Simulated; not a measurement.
# ReS: a series of runs

Aim: follow a series of runs on ReS and read the state that each reaches.

Computed with an electronic-structure code (DFT r2SCAN, scalar-relativistic, plane waves, PAW, unless a step's input says otherwise).

1 further run of the same task is left out (it didn't finish).

## (1) The system as given

The structure is cubic, space group Fm-3m (No. 225). Conventional cell: a = 4.832 Å, b = 4.832 Å, c = 4.832 Å, α = 90.00°, β = 90.00°, γ = 90.00°. Re (site symmetry m-3m) is surrounded by 6 S at 2.42 Å. Around S (site symmetry m-3m) lie 6 Re at 2.42 Å.

Structure file:

```
CELL_PARAMETERS angstrom
0.00000 2.41611 2.41611
2.41611 0.00000 2.41611
4.83221 4.83221 0.00000
ATOMIC_POSITIONS crystal
Re 0.00000 0.00000 0.00000
S 0.50000 0.50000 0.25000
Re 0.00000 0.00000 0.50000
S 0.50000 0.50000 0.75000
```

## (2) Volume dafm0: 0.92 V/V0

Contents of input.yaml:

```yaml
crystal:
  lattice:
    - [0.0, 2.4161053027, 2.4161053027]
    - [2.4161053027, 0.0, 2.4161053027]
    - [4.8322106054, 4.8322106054, 0.0]
  atoms:
    - { symbol: Re, position: [1.0, 0.0, 0.0], spin: 2.0 }
    - { symbol: S, position: [0.5, 0.5, 0.25] }
    - { symbol: Re, position: [1.0, 0.0, 0.5], spin: -2.0 }
    - { symbol: S, position: [0.5, 0.5, 0.75] }
basis:
  ecutwfc: 500
kpoints:
  mp_grid: { grid: [14, 14, 7] }
hamiltonian:
  xc: r2scan
scf:
  occupations: { method: gaussian, width: 0.1 }
output:
  forces: true
  stress: true
  eigenvalues: true
  populations: true
magnetization:
  spin_polarized: true
```

Started as:

```sh
> dft run input.yaml --threads 1 --pin off --max-ram 2560MiB --backend cpu --events-out ev --progress --plain --runs-dir out
```

The program printed, cut to the lines that bear on the results:

```text
Warning: RAYON_NUM_THREADS=1 ignored (pool sized by the plan → 1); use --threads N
[...]
Pseudopotentials: kind: paw
Pseudopotential: Re, paw, valence charge 15, recommended cutoff 500 eV (meta_gga), Re.paw
Pseudopotential: S, paw, valence charge 6, recommended cutoff 500 eV (meta_gga), S.paw
Functional definition: r2SCAN
[...]
Crystal: 4 atoms, lattice volume = 56.417 Å³
Basis set: ecut = 500 eV, 1443 PW (Γ), exchange–correlation on 100×100×200 points (64 copies of the dense FFT grid, shifted against one another)
Bands: 28, of which v1, the nominal top of the filled ones, is band 21 counted from 1 (20 counted from 0)
Symmetry: 12 space group operations
Space group: R-3m (ITA 166), of the structure as read, at distance tolerance 3.8e-5 Å
Magnetic group: BNS 166.102 (UNI 1332), of the structure as read, at distance tolerance 3.8e-5 Å
k-points: 144 of 1372
[...]
Starting moments: Σ|m| = 4 μB on 2 of 4 sites
Starting magnetic order: antiferromagnet; a translation exchanges its spin sublattices: spin-degenerate at every k-point
[...]
SCF iter   1: F=—  HF=-23568.129907 eV  |F-HF|=—  |Δ(HF+E_count)|=         —  Δρ=2.21e-2 (↑2.21e-2 ↓2.21e-2)  dr2=3.94e-1  dr2_τ=4.08e-2  dr2_m=9.40e-2  M=0.000 μB ∫|m|=3.126 μB  β_m=0.30  ethr=7.08e-4  ⟨swp⟩=2.9  Hψ=25260  notcnv=0
[...]
spin=Collinear: Kerker preconditioning applied to the charge; magnetization (m = ρ↑ − ρ↓) channel mixes plain (no charge-response kernel on spin).
[...]
WARN: an SCF from ferromagnetic starting moments (-2.00, 0.00, -2.00, 0.00 Bohr magnetons, atom by atom) was not made, by what the run has read of turns of its moments that order reads lower: the deck asks for what bars it, or types moments that do (magnetization.spin_polarized, in the [...]
this state was not tested for a lower state beside it, because the mixer in use, unlike msr1, does not test its closes by its own steps (another_mixer; see scf.mixing.algorithm and scf.lower_state_search)
SCF converged after 16 iterations
Magnetization: 0.0000 μB (21.0000 up, 21.0000 down)
Absolute magnetization: 2.3623 μB (∫|ρ↑−ρ↓|, with the PAW one-centre terms)
Spin contamination: 0.9598 ħ² per cell (⟨S²⟩ above its minimum at these occupations)
Per-site moments (μB) at R_I (Å): [(0.8600283546458457, 0.99664343736375), (7.627998762975741e-17, 0.99664343736375), (-0.8600283546458457, 0.99664343736375), (-9.223020114958227e-17, 0.99664343736375)]
Free energy (F): -23569.276732 eV
[...]
E sigma→0 (E₀):  -23569.266541 eV
Entropy (-TS):   -0.020383 eV (-5.096 meV/atom)
Fermi energy:    19.172839 eV
[...]
--- Forces (eV/Å), atoms counted from 1 ---
  atom   1  Re     0.00000000     0.00000000     0.00000000
  atom   2  S     -0.00000000    -0.00000000     0.00000000
  atom   3  Re     0.00000000     0.00000000     0.00000000
  atom   4  S      0.00000000     0.00000000    -0.00000000
[...]
--- Stress (GPa, compression-positive) ---
       14.108849      -1.994529       1.994529
       -1.994529      14.108849       1.994529
        1.994529       1.994529      14.108849
  P = ⅓ Tr σ = 14.1088 GPa (141.088 kbar)
--- Band table (eV; the first three rows and the last of 288) ---
[...]
--- Löwdin populations: 4 sites ---
  site symbol       q [e]    m [muB]
     0     Re     14.7858     1.1653
     1      S      5.9839     0.0000
     2     Re     14.7858    -1.1653
     3      S      5.9839     0.0000
  spilling = 0.010970 (of n_electrons = 42.000000)
```

Caution: the run may have ended on a state that is not the lowest.

Run time: 59 s. Hardware: 1 thread of Oxide Virtual Turin-like (Zen 5), shared host; peak memory 0.81 GiB.

## (3) Volume dafm0: 0.96 V/V0

Changes to input.yaml since step 2:

```diff
@@ -2,5 +2,5 @@
   lattice:
-    - [0.0, 2.4161053027, 2.4161053027]
-    - [2.4161053027, 0.0, 2.4161053027]
-    - [4.8322106054, 4.8322106054, 0.0]
+    - [0.0, 2.4506257567, 2.4506257567]
+    - [2.4506257567, 0.0, 2.4506257567]
+    - [4.9012515133, 4.9012515133, 0.0]
   atoms:
```

Started as:

```sh
> dft run input.yaml --threads 1 --pin off --max-ram 2560MiB --backend cpu --events-out ev --progress --plain --runs-dir out
```

The program printed, cut to the lines that bear on the results:

```text
Warning: RAYON_NUM_THREADS=1 ignored (pool sized by the plan → 1); use --threads N
[...]
[... 4 set-up lines as earlier in the session ...]
[...]
Crystal: 4 atoms, lattice volume = 58.870 Å³
Basis set: ecut = 500 eV, 1479 PW (Γ), exchange–correlation on 108×108×216 points (64 copies of the dense FFT grid, shifted against one another)
Bands: 28, of which v1, the nominal top of the filled ones, is band 21 counted from 1 (20 counted from 0)
[... 1 set-up line as earlier in the session ...]
Space group: R-3m (ITA 166), of the structure as read, at distance tolerance 3.9e-5 Å
Magnetic group: BNS 166.102 (UNI 1332), of the structure as read, at distance tolerance 3.9e-5 Å
k-points: 144 of 1372
[...]
Starting moments: Σ|m| = 4 μB on 2 of 4 sites
Starting magnetic order: antiferromagnet; a translation exchanges its spin sublattices: spin-degenerate at every k-point
[...]
WARN: an SCF from ferromagnetic starting moments (-2.00, 0.00, -2.00, 0.00 Bohr magnetons, atom by atom) was not made, by what the run has read of turns of its moments that order reads lower: the deck asks for what bars it, or types moments that do (magnetization.spin_polarized, in the [...]
Per-site moments (μB) at R_I (Å): [(0.9621791935545586, 1.0108831246318748), (-1.6356985957430414e-16, 1.0108831246318748), (-0.9621791935545586, 1.0108831246318748), (1.6573516654443463e-16, 1.0108831246318748)]
Free energy (F): -23569.416857 eV
[...]
E sigma→0 (E₀):  -23569.406219 eV
Entropy (-TS):   -0.021276 eV (-5.319 meV/atom)
Fermi energy:    18.221908 eV
[...]
--- Forces (eV/Å), atoms counted from 1 ---
  atom   1  Re    -0.00000000     0.00000000    -0.00000000
  atom   2  S     -0.00000000    -0.00000000     0.00000000
  atom   3  Re     0.00000000    -0.00000000     0.00000000
  atom   4  S      0.00000000     0.00000000    -0.00000000
[...]
--- Stress (GPa, compression-positive) ---
        4.573404      -1.462803       1.462803
       -1.462803       4.573404       1.462803
        1.462803       1.462803       4.573404
  P = ⅓ Tr σ = 4.5734 GPa (45.734 kbar)
--- Band table (eV; the first three rows and the last of 288) ---
[...]
--- Löwdin populations: 4 sites ---
  site symbol       q [e]    m [muB]
     0     Re     14.7508     1.2878
     1      S      6.0314     0.0000
     2     Re     14.7508    -1.2878
     3      S      6.0314     0.0000
  spilling = 0.010374 (of n_electrons = 42.000000)
```

Caution: the run may have ended on a state that is not the lowest.

Wall time 44 s (1 thread of Oxide Virtual Turin-like (Zen 5), shared host); peak memory 0.87 GiB.

## (4) Volume dafm0: 1.04 V/V0

Changes to input.yaml since step 3:

```diff
@@ -2,5 +2,5 @@
   lattice:
-    - [0.0, 2.4506257567, 2.4506257567]
-    - [2.4506257567, 0.0, 2.4506257567]
-    - [4.9012515133, 4.9012515133, 0.0]
+    - [0.0, 2.5168907375, 2.5168907375]
+    - [2.5168907375, 0.0, 2.5168907375]
+    - [5.0337814749, 5.0337814749, 0.0]
   atoms:
```

Started as:

```sh
> dft run input.yaml --threads 1 --pin off --max-ram 2560MiB --backend cpu --events-out ev --progress --plain --runs-dir out
```

The program printed, cut to the lines that bear on the results:

```text
Warning: RAYON_NUM_THREADS=1 ignored (pool sized by the plan → 1); use --threads N
[...]
[... 4 set-up lines as earlier in the session ...]
[...]
Crystal: 4 atoms, lattice volume = 63.775 Å³
Basis set: ecut = 500 eV, 1665 PW (Γ), exchange–correlation on 108×108×216 points (64 copies of the dense FFT grid, shifted against one another)
Bands: 28, of which v1, the nominal top of the filled ones, is band 21 counted from 1 (20 counted from 0)
[... 1 set-up line as earlier in the session ...]
Space group: R-3m (ITA 166), of the structure as read, at distance tolerance 4.0e-5 Å
Magnetic group: BNS 166.102 (UNI 1332), of the structure as read, at distance tolerance 4.0e-5 Å
k-points: 144 of 1372
[...]
Starting moments: Σ|m| = 4 μB on 2 of 4 sites
Starting magnetic order: antiferromagnet; a translation exchanges its spin sublattices: spin-degenerate at every k-point
[...]
WARN: an SCF from ferromagnetic starting moments (-2.00, 0.00, -2.00, 0.00 Bohr magnetons, atom by atom) was not made, by what the run has read of turns of its moments that order reads lower: the deck asks for what bars it, or types moments that do (magnetization.spin_polarized, in the [...]
Per-site moments (μB) at R_I (Å): [(1.160969016983614, 1.0382174292118749), (-1.8684070804722112e-16, 1.0382174292118749), (-1.160969016983614, 1.0382174292118749), (1.899771106019998e-16, 1.0382174292118749)]
Free energy (F): -23569.335981 eV
[...]
E sigma→0 (E₀):  -23569.324186 eV
Entropy (-TS):   -0.023588 eV (-5.897 meV/atom)
Fermi energy:    16.545154 eV
[...]
--- Forces (eV/Å), atoms counted from 1 ---
  atom   1  Re     0.00000000     0.00000000    -0.00000000
  atom   2  S     -0.00000000    -0.00000000     0.00000000
  atom   3  Re     0.00000000    -0.00000000    -0.00000000
  atom   4  S      0.00000000     0.00000000    -0.00000000
[...]
--- Stress (GPa, compression-positive) ---
       -8.756027      -0.630984       0.630984
       -0.630984      -8.756027       0.630984
        0.630984       0.630984      -8.756027
  P = ⅓ Tr σ = -8.7560 GPa (-87.560 kbar)
--- Band table (eV; the first three rows and the last of 288) ---
[...]
--- Löwdin populations: 4 sites ---
  site symbol       q [e]    m [muB]
     0     Re     14.6857     1.5195
     1      S      6.1173     0.0000
     2     Re     14.6857    -1.5195
     3      S      6.1173     0.0000
  spilling = 0.009378 (of n_electrons = 42.000000)
```

Caution: the run may have ended on a state that is not the lowest.

Wall time 67 s (1 thread of Oxide Virtual Turin-like (Zen 5), shared host); peak memory 0.89 GiB.

## (5) Volume dafm0: 1.1 V/V0

Changes to input.yaml since step 4:

```diff
@@ -2,5 +2,5 @@
   lattice:
-    - [0.0, 2.5168907375, 2.5168907375]
-    - [2.5168907375, 0.0, 2.5168907375]
-    - [5.0337814749, 5.0337814749, 0.0]
+    - [0.0, 2.5643904121, 2.5643904121]
+    - [2.5643904121, 0.0, 2.5643904121]
+    - [5.1287808241, 5.1287808241, 0.0]
   atoms:
```

Started as:

```sh
> dft run input.yaml --threads 1 --pin off --max-ram 2560MiB --backend cpu --events-out ev --progress --plain --runs-dir out
```

The program printed, cut to the lines that bear on the results:

```text
Warning: RAYON_NUM_THREADS=1 ignored (pool sized by the plan → 1); use --threads N
[...]
[... 4 set-up lines as earlier in the session ...]
[...]
Crystal: 4 atoms, lattice volume = 67.455 Å³
Basis set: ecut = 500 eV, 1731 PW (Γ), exchange–correlation on 108×108×216 points (64 copies of the dense FFT grid, shifted against one another)
Bands: 28, of which v1, the nominal top of the filled ones, is band 21 counted from 1 (20 counted from 0)
[... 1 set-up line as earlier in the session ...]
Space group: R-3m (ITA 166), of the structure as read, at distance tolerance 4.1e-5 Å
Magnetic group: BNS 166.102 (UNI 1332), of the structure as read, at distance tolerance 4.1e-5 Å
k-points: 144 of 1372
[...]
Starting moments: Σ|m| = 4 μB on 2 of 4 sites
Starting magnetic order: antiferromagnet; a translation exchanges its spin sublattices: spin-degenerate at every k-point
[...]
WARN: an SCF from ferromagnetic starting moments (-2.00, 0.00, -2.00, 0.00 Bohr magnetons, atom by atom) was not made, by what the run has read of turns of its moments that order reads lower: the deck asks for what bars it, or types moments that do (magnetization.spin_polarized, in the [...]
Per-site moments (μB) at R_I (Å): [(1.3156253061478473, 1.057811044984375), (-2.023997521575416e-16, 1.057811044984375), (-1.3156253061478467, 1.0578110449843747), (2.0418377308804819e-16, 1.0578110449843747)]
Free energy (F): -23569.057308 eV
[...]
E sigma→0 (E₀):  -23569.045079 eV
Entropy (-TS):   -0.024460 eV (-6.115 meV/atom)
Fermi energy:    15.453916 eV
[...]
--- Forces (eV/Å), atoms counted from 1 ---
  atom   1  Re    -0.00000000     0.00000000     0.00000000
  atom   2  S     -0.00000000    -0.00000000     0.00000000
  atom   3  Re     0.00000000    -0.00000000     0.00000000
  atom   4  S      0.00000000     0.00000000    -0.00000000
[...]
--- Stress (GPa, compression-positive) ---
      -15.086441      -0.202022       0.202022
       -0.202022     -15.086441       0.202022
        0.202022       0.202022     -15.086441
  P = ⅓ Tr σ = -15.0864 GPa (-150.864 kbar)
--- Band table (eV; the first three rows and the last of 288) ---
[...]
--- Löwdin populations: 4 sites ---
  site symbol       q [e]    m [muB]
     0     Re     14.6399     1.6975
     1      S      6.1759     0.0000
     2     Re     14.6399    -1.6975
     3      S      6.1759     0.0000
  spilling = 0.008774 (of n_electrons = 42.000000)
```

Caution: the run may have ended on a state that is not the lowest.

Run time: 73 s. Hardware: 1 thread of Oxide Virtual Turin-like (Zen 5), shared host; peak memory 0.91 GiB.

## (6) Volume dafm0: 1.18 V/V0

Changes to input.yaml since step 5:

```diff
@@ -2,5 +2,5 @@
   lattice:
-    - [0.0, 2.5643904121, 2.5643904121]
-    - [2.5643904121, 0.0, 2.5643904121]
-    - [5.1287808241, 5.1287808241, 0.0]
+    - [0.0, 2.6251084614, 2.6251084614]
+    - [2.6251084614, 0.0, 2.6251084614]
+    - [5.2502169228, 5.2502169228, 0.0]
   atoms:
```

Started as:

```sh
> dft run input.yaml --threads 1 --pin off --max-ram 2560MiB --backend cpu --events-out ev --progress --plain --runs-dir out
```

The program printed, cut to the lines that bear on the results:

```text
Warning: RAYON_NUM_THREADS=1 ignored (pool sized by the plan → 1); use --threads N
[...]
[... 4 set-up lines as earlier in the session ...]
[...]
Crystal: 4 atoms, lattice volume = 72.361 Å³
Basis set: ecut = 500 eV, 1853 PW (Γ), exchange–correlation on 120×120×240 points (64 copies of the dense FFT grid, shifted against one another)
Bands: 28, of which v1, the nominal top of the filled ones, is band 21 counted from 1 (20 counted from 0)
[... 1 set-up line as earlier in the session ...]
Space group: R-3m (ITA 166), of the structure as read, at distance tolerance 4.2e-5 Å
Magnetic group: BNS 166.102 (UNI 1332), of the structure as read, at distance tolerance 4.2e-5 Å
k-points: 144 of 1372
[...]
Starting moments: Σ|m| = 4 μB on 2 of 4 sites
Starting magnetic order: antiferromagnet; a translation exchanges its spin sublattices: spin-degenerate at every k-point
[...]
WARN: an SCF from ferromagnetic starting moments (-2.00, 0.00, -2.00, 0.00 Bohr magnetons, atom by atom) was not made, by what the run has read of turns of its moments that order reads lower: the deck asks for what bars it, or types moments that do (magnetization.spin_polarized, in the [...]
Spin contamination: 1.5617 ħ² per cell (⟨S²⟩ above its minimum at these occupations)
Per-site moments (μB) at R_I (Å): [(1.2055884124487681, 1.0828572403275), (-0.007101351928429449, 1.0828572403275), (-1.8444306475424703, 1.0828572403275), (-0.007101351928429339, 1.0828572403275)]
Free energy (F): -23568.512919 eV
[...]
E sigma→0 (E₀):  -23568.502109 eV
Entropy (-TS):   -0.021620 eV (-5.405 meV/atom)
Fermi energy:    14.170848 eV
[...]
--- Forces (eV/Å), atoms counted from 1 ---
  atom   1  Re     0.00000000    -0.00000000     0.00000000
  atom   2  S     -0.11397843    -0.11397843     0.11397843
  atom   3  Re     0.00000000     0.00000000     0.00000000
  atom   4  S      0.11397843     0.11397843    -0.11397843
[...]
--- Stress (GPa, compression-positive) ---
      -19.970240      -0.023251       0.023251
       -0.023251     -19.970240       0.023251
        0.023251       0.023251     -19.970240
  P = ⅓ Tr σ = -19.9702 GPa (-199.702 kbar)
--- Band table (eV; the first three rows and the last of 288) ---
[...]
--- Löwdin populations: 4 sites ---
  site symbol       q [e]    m [muB]
     0     Re     14.6323     1.5229
     1      S      6.2490    -0.0020
     2     Re     14.5281    -2.3482
     3      S      6.2490    -0.0020
  spilling = 0.008135 (of n_electrons = 42.000000)
```

Caution: the run may have ended on a state that is not the lowest.

It took 10 min on 1 thread of Oxide Virtual Turin-like (Zen 5), shared host; peak memory 1.9 GiB.

## (7) The runs at a glance

| step | level | volume (Å³/atom) | pressure (GPa) | gap on the mesh (eV) | largest spin moment (μB) | time |
| --- | --- | --- | --- | --- | --- | --- |
| 2 | r2SCAN, scalar-relativistic | 14.104 | 14.1 | metal | 0.86 | 59 s |
| 3 | r2SCAN, scalar-relativistic | 14.717 | 4.6 | metal | 0.96 | 44 s |
| 4 | r2SCAN, scalar-relativistic | 15.944 | -8.8 | metal | 1.16 | 67 s |
| 5 | r2SCAN, scalar-relativistic | 16.864 | -15.1 | metal | 1.32 | 73 s |
| 6 | r2SCAN, scalar-relativistic | 18.090 | -20.0 | metal | 1.84 | 10 min |

Each row holds for the state that its run reached, which need not be the ground state, so the rows aren't joined into a trend here.
